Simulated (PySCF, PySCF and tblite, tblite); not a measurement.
**C7H8S: a path driven as rotation about a bond, and NMR exchange**

How fast is rotation about a bond in C7H8S (`C#CC(=S)/C(C)=C\C`), and when do the exchanging lines merge?

Computed with tblite 0.8.0 (tight binding) and PySCF 2.14.0 (DFT, with response routines of our own); each step states its level. Atoms count from 0 throughout.

### 1 The starting structure

16 atoms, charge 0, multiplicity 1; geometry from: force field or distance geometry start.

Bonds of the start (Å): C0–C1 1.19, C0–H8 1.06, C1–C2 1.47, C2–C4 1.49, C2–S3 1.68, C4–C5 1.50, C4–C6 1.35, C5–H10 1.10, C5–H11 1.09, C5–H9 1.09, C6–C7 1.50, C6–H12 1.09, C7–H13 1.09, C7–H14 1.09, C7–H15 1.09.

### 2 GFN2-xTB relaxation, start minimum

What the job is given:

```
{"job": {"xc": "GFN2-xTB", "basis": "xTB", "kind": "relax"}, "charge": 0, "multiplicity": 1}
C     -0.730600     2.604900    -1.294600
C     -0.838100     1.757000    -0.464000
C     -0.937100     0.706200     0.552600
S     -1.839700     1.165100     1.890200
C     -0.343200    -0.643400     0.328300
C     -1.275500    -1.817000     0.448500
C      0.950900    -0.788800    -0.034100
C      2.013900     0.265600    -0.140300
H     -0.656200     3.367300    -2.032100
H     -0.822100    -2.738500     0.072000
H     -1.537100    -1.992900     1.497300
H     -2.193500    -1.649000    -0.117700
H      1.309400    -1.799500    -0.213000
H      1.741600     1.198300     0.343200
H      2.226700     0.467000    -1.195300
H      2.923000    -0.093500     0.347500
```

Started as:

```sh
$ OMP_NUM_THREADS=1 python ens_run.py task.json out
```

The driver reads the study from task.json and runs its stages one after another.

Log:

```text
step      E/eV     max force
  0    -603.81069    3.269
  1    -603.76870    5.688
  2    -603.91993    0.636
  3    -603.94345    0.572
  4    -603.97089    0.864
  5    -603.98449    0.394
  6    -603.99249    0.243
  7    -603.99884    0.216
  8    -604.00171    0.128
  9    -604.00424    0.113
 10    -604.00647    0.139
 11    -604.00881    0.145
 12    -604.01120    0.154
 13    -604.01358    0.126
 14    -604.01556    0.099
 15    -604.01701    0.083
 16    -604.01826    0.091
 17    -604.01946    0.086
 18    -604.02041    0.085
 19    -604.02106    0.063
 20    -604.02163    0.068
 21    -604.02237    0.077
 22    -604.02335    0.097
 23    -604.02442    0.090
 24    -604.02539    0.083
 25    -604.02635    0.083
 26    -604.02738    0.106
 27    -604.02838    0.094
 28    -604.02923    0.067
 29    -604.03005    0.069
 30    -604.03111    0.126
 31    -604.03262    0.155
 32    -604.03433    0.120
 33    -604.03582    0.113
 34    -604.03728    0.113
 35    -604.03908    0.144
 36    -604.04114    0.149
 37    -604.04341    0.121
 38    -604.04587    0.120
 39    -604.04853    0.142
 40    -604.05110    0.136
 41    -604.05285    0.091
 42    -604.05366    0.075
 43    -604.05404    0.074
 44    -604.05469    0.078
 45    -604.05538    0.071
 46    -604.05638    0.061
 47    -604.05691    0.060
 48    -604.05783    0.079
 49    -604.05880    0.086
 50    -604.05991    0.077
 51    -604.06071    0.067
 52    -604.06145    0.066
 53    -604.06229    0.074
 54    -604.06338    0.074
 55    -604.06447    0.077
 56    -604.06538    0.072
 57    -604.06624    0.062
 58    -604.06713    0.058
 59    -604.06773    0.066
 60    -604.06821    0.062
 61    -604.06873    0.061
 62    -604.06982    0.065
 63    -604.07121    0.086
 64    -604.07245    0.080
 65    -604.07324    0.066
 66    -604.07371    0.116
 67    -604.07404    0.165
 68    -604.07446    0.046
 69    -604.07487    0.060
 70    -604.07502    0.090
 71    -604.07525    0.042
 72    -604.07563    0.077
 73    -604.07587    0.080
 74    -604.07616    0.049
 75    -604.07636    0.036
 76    -604.07670    0.068
 77    -604.07706    0.054
 78    -604.07726    0.034
 79    -604.07742    0.060
 80    -604.07759    0.036
 81    -604.07778    0.025
 82    -604.07786    0.025
 83    -604.07795    0.027
 84    -604.07803    0.028
 85    -604.07812    0.031
 86    -604.07820    0.026
 87    -604.07825    0.017
 88    -604.07830    0.016
 89    -604.07836    0.023
 90    -604.07843    0.032
 91    -604.07852    0.028
 92    -604.07862    0.023
 93    -604.07876    0.030
 94    -604.07897    0.051
 95    -604.07926    0.075
 96    -604.07956    0.064
 97    -604.07982    0.056
 98    -604.08008    0.071
 99    -604.08036    0.070
100    -604.08065    0.064
101    -604.08090    0.055
102    -604.08111    0.042
103    -604.08131    0.037
104    -604.08151    0.035
105    -604.08170    0.038
106    -604.08190    0.053
107    -604.08213    0.061
108    -604.08234    0.040
109    -604.08253    0.034
110    -604.08268    0.059
111    -604.08285    0.071
112    -604.08306    0.040
113    -604.08335    0.033
114    -604.08351    0.027
115    -604.08365    0.025
116    -604.08373    0.021
117    -604.08385    0.024
118    -604.08395    0.022
119    -604.08405    0.029
120    -604.08415    0.027
121    -604.08430    0.025
122    -604.08457    0.041
123    -604.08493    0.049
124    -604.08527    0.041
125    -604.08551    0.035
126    -604.08564    0.024
127    -604.08573    0.026
128    -604.08581    0.024
129    -604.08589    0.032
130    -604.08595    0.042
131    -604.08603    0.026
132    -604.08614    0.027
133    -604.08627    0.028
134    -604.08638    0.025
135    -604.08654    0.028
136    -604.08675    0.044
137    -604.08683    0.061
138    -604.08716    0.053
139    -604.08736    0.057
140    -604.08779    0.045
141    -604.08805    0.045
142    -604.08839    0.069
143    -604.08873    0.080
144    -604.08913    0.094
145    -604.08960    0.098
146    -604.09031    0.058
147    -604.09065    0.044
148    -604.09087    0.041
149    -604.09108    0.041
150    -604.09120    0.055
151    -604.09134    0.055
152    -604.09153    0.024
153    -604.09162    0.026
154    -604.09175    0.019
155    -604.09182    0.021
156    -604.09189    0.018
157    -604.09194    0.018
158    -604.09199    0.018
159    -604.09203    0.018
160    -604.09205    0.016
161    -604.09207    0.010
162    -604.09210    0.015
163    -604.09212    0.013
164    -604.09213    0.009
165    -604.09214    0.008
166    -604.09215    0.009
167    -604.09215    0.008
168    -604.09216    0.007
169    -604.09217    0.006
170    -604.09217    0.006
171    -604.09218    0.007
172    -604.09218    0.003
173    -604.09218    0.003
```

Relaxing gained 0.281 eV and moved the atoms by 0.76 Å on average (rms).

### 3 Relaxed scan, rotation

What the job is given:

```
{"job": {"xc": "GFN2-xTB", "basis": "xTB", "coordinate": [["t", [1, 2, 4, 5], 0.25], ["t", [1, 2, 4, 6], 0.25], ["t", [3, 2, 4, 5], 0.25], ["t", [3, 2, 4, 6], 0.25]], "kind": "drive"}, "charge": 0, "multiplicity": 1}
C     -0.283218     2.843980    -0.756766
C     -0.594139     1.743476    -0.376222
C     -1.166358     0.546517     0.087492
S     -2.789670     0.607399     0.408234
C     -0.394242    -0.663239     0.275432
C     -1.162503    -1.847280     0.784189
C      0.924965    -0.770201     0.024540
C      1.856269     0.275335    -0.480416
H      0.046756     3.781180    -1.095181
H     -0.515873    -2.712613     0.898488
H     -1.617561    -1.613850     1.745689
H     -1.969276    -2.094218     0.095556
H      1.376502    -1.736703     0.210737
H      1.893763     1.124675     0.201297
H      1.528293     0.655237    -1.447548
H      2.858694    -0.130750    -0.586931
```

Log:

```text
point  coordinate     E/eV
  0    104.500     -604.08397
  1    119.500     -604.06945
  2    134.300     -604.03720
  3    149.300     -603.99687
  4    164.400     -603.95877
  5    179.700     -603.94288
  6    194.900     -603.95657
  7    210.000     -603.99112
  8    225.100     -604.03872
  9    240.000     -604.07976
 10    254.800     -604.10652
 11    269.700     -604.11582
```

The highest point is number 5, 3.3 kcal/mol above the first.

### 4 Nudged elastic band, leg 1

Changed since step 3:

```diff
@@ -1,2 +1,2 @@
-{"job": {"xc": "GFN2-xTB", "basis": "xTB", "coordinate": [["t", [1, 2, 4, 5], 0.25], ["t", [1, 2, 4, 6], 0.25], ["t", [3, 2, 4, 5], 0.25], ["t", [3, 2, 4, 6], 0.25]], "kind": "drive"}, "charge": 0, "multiplicity": 1}
+{"job": {"xc": "GFN2-xTB", "basis": "xTB", "kind": "neb"}, "charge": 0, "multiplicity": 1}
 C     -0.283218     2.843980    -0.756766
```

Log:

```text
image   E - E0 / eV
  0       0.0000
  1       0.0219
  2       0.1070
  3       0.1528
  4       0.0832
  5       0.0064
  6      -0.0253
```

The highest point is number 3, 3.5 kcal/mol above the first.

### 5 Saddle search, leg 1

What the job is given:

```
{"job": {"xc": "GFN2-xTB", "basis": "xTB", "kind": "saddle"}, "charge": 0, "multiplicity": 1}
C     -1.448253     2.315654    -1.375621
C     -1.131380     1.593307    -0.464741
C     -0.672454     0.805962     0.599206
S     -0.627406     1.404312     2.124046
C     -0.221766    -0.564273     0.269980
C     -1.332871    -1.566922     0.149502
C      1.061429    -0.855135     0.095460
C      2.183820     0.126989     0.137971
H     -1.734628     2.941668    -2.168235
H     -0.931442    -2.549201    -0.085528
H     -1.892696    -1.627356     1.082768
H     -2.025267    -1.268267    -0.638049
H      1.340691    -1.874241    -0.139295
H      1.862028     1.089708     0.526916
H      2.573365     0.278851    -0.869469
H      2.996830    -0.251058     0.755090
```

Log:

```text
step      E/eV     max force
  0    -603.93939   0.0385
  1    -603.94304   0.0999
  2    -603.94158   0.0289
  3    -603.94361   0.0449
  4    -603.94454   0.0585
  5    -603.94509   0.0438
  6    -603.94537   0.0162
  7    -603.94541   0.0098
  8    -603.94542   0.0033
lowest wavenumbers (cm-1): -44.3 100.6 113.1 122.5 143.4 176.7
```

Point group C1; 1 imaginary mode, 44i cm⁻¹, carried by S3, C7, C0, C5. Steps downhill from it reached both ends.

### 6 Shieldings, start: PBE0/pcSseg-1

What the job is given:

```
{"job": {"kind": "nmr", "xc": "PBE0", "basis": "pcSseg-1", "pop": false}, "charge": 0, "multiplicity": 1}
C     -0.283218     2.843980    -0.756766
C     -0.594139     1.743476    -0.376222
C     -1.166358     0.546517     0.087492
S     -2.789670     0.607399     0.408234
C     -0.394242    -0.663239     0.275432
C     -1.162503    -1.847280     0.784189
C      0.924965    -0.770201     0.024540
C      1.856269     0.275335    -0.480416
H      0.046756     3.781180    -1.095181
H     -0.515873    -2.712613     0.898488
H     -1.617561    -1.613850     1.745689
H     -1.969276    -2.094218     0.095556
H      1.376502    -1.736703     0.210737
H      1.893763     1.124675     0.201297
H      1.528293     0.655237    -1.447548
H      2.858694    -0.130750    -0.586931
```

Log:

```text
coarse grid: 14192 points
cycle   1  E = -669.0071126842  dE =  1.120e+00  |g| = 4.479e-01  |ddm| = 4.034e+00
cycle   2  E = -668.9645394619  dE =  4.257e-02  |g| = 6.041e-01  |ddm| = 1.291e+00
cycle   3  E = -669.0536699187  dE = -8.913e-02  |g| = 1.934e-01  |ddm| = 9.653e-01
cycle   4  E = -669.0643104442  dE = -1.064e-02  |g| = 4.849e-02  |ddm| = 3.630e-01
cycle   5  E = -669.0649670822  dE = -6.566e-04  |g| = 1.752e-02  |ddm| = 9.151e-02
cycle   6  E = -669.0650314607  dE = -6.438e-05  |g| = 6.865e-03  |ddm| = 2.057e-02
cycle   7  E = -669.0650437892  dE = -1.233e-05  |g| = 2.402e-03  |ddm| = 8.232e-03
cycle   8  E = -669.0650452240  dE = -1.435e-06  |g| = 7.962e-04  |ddm| = 3.548e-03
final grid: 133184 points
cycle   9  E = -669.1177080686  dE = -4.601e-05  |g| = 1.013e-02  |ddm| = 7.186e-02
cycle  10  E = -669.1176314970  dE =  7.657e-05  |g| = 1.842e-02  |ddm| = 4.047e-02
cycle  11  E = -669.1177342467  dE = -1.027e-04  |g| = 3.108e-03  |ddm| = 3.176e-02
cycle  12  E = -669.1177370200  dE = -2.773e-06  |g| = 4.369e-04  |ddm| = 4.039e-03
cycle  13  E = -669.1177370504  dE = -3.033e-08  |g| = 2.953e-04  |ddm| = 7.182e-04
cycle  14  E = -669.1177370711  dE = -2.070e-08  |g| = 8.209e-05  |ddm| = 2.913e-04
cycle  15  E = -669.1177370723  dE = -1.271e-09  |g| = 3.891e-05  |ddm| = 1.040e-04
cycle  16  E = -669.1177370728  dE = -4.356e-10  |g| = 8.305e-06  |ddm| = 4.703e-05
converged SCF energy = -669.1177370728

GIAO shielding tensors (ppm)
atom      isotropic    diamagn.    paramagn.     s11        s22        s33       span
  0 C       70.319     259.634    -189.315      5.754     51.177    154.027    148.273
  1 C       93.019     252.652    -159.633    -20.038      2.659    296.436    316.475
  2 C      -38.580     256.029    -294.609   -197.658    -58.332    140.251    337.909
  3 S     -748.777    1054.888   -1803.665  -2372.591   -476.296    602.556   2975.147
  4 C       35.406     259.301    -223.895    -70.761     26.535    150.445    221.206
  5 C      158.023     244.584     -86.561    143.164    156.622    174.284     31.121
  6 C       38.601     255.562    -216.961    -72.068     44.970    142.901    214.969
  7 C      166.015     248.775     -82.760    152.163    169.940    175.942     23.779
  8 H       26.848      33.811      -6.962     23.067     24.576     32.902      9.835
  9 H       30.107      29.271       0.836     25.828     29.748     34.745      8.917
 10 H       29.252      28.330       0.922     25.188     28.136     34.431      9.242
 11 H       29.230      28.328       0.901     25.134     28.151     34.405      9.271
 12 H       24.439      32.731      -8.292     21.303     21.394     30.619      9.317
 13 H       28.641      30.036      -1.395     24.548     28.043     33.331      8.783
 14 H       28.614      30.056      -1.443     24.490     28.084     33.267      8.777
 15 H       29.731      28.531       1.200     25.393     28.393     35.408     10.014
```

Wall time 26 s (1 thread of Arm Neoverse V1, shared host); peak memory 0.89 GiB.

In short: HOMO -6.33 eV, LUMO -2.95 eV; dipole 3.50 D.

[end of part 1 of 2]
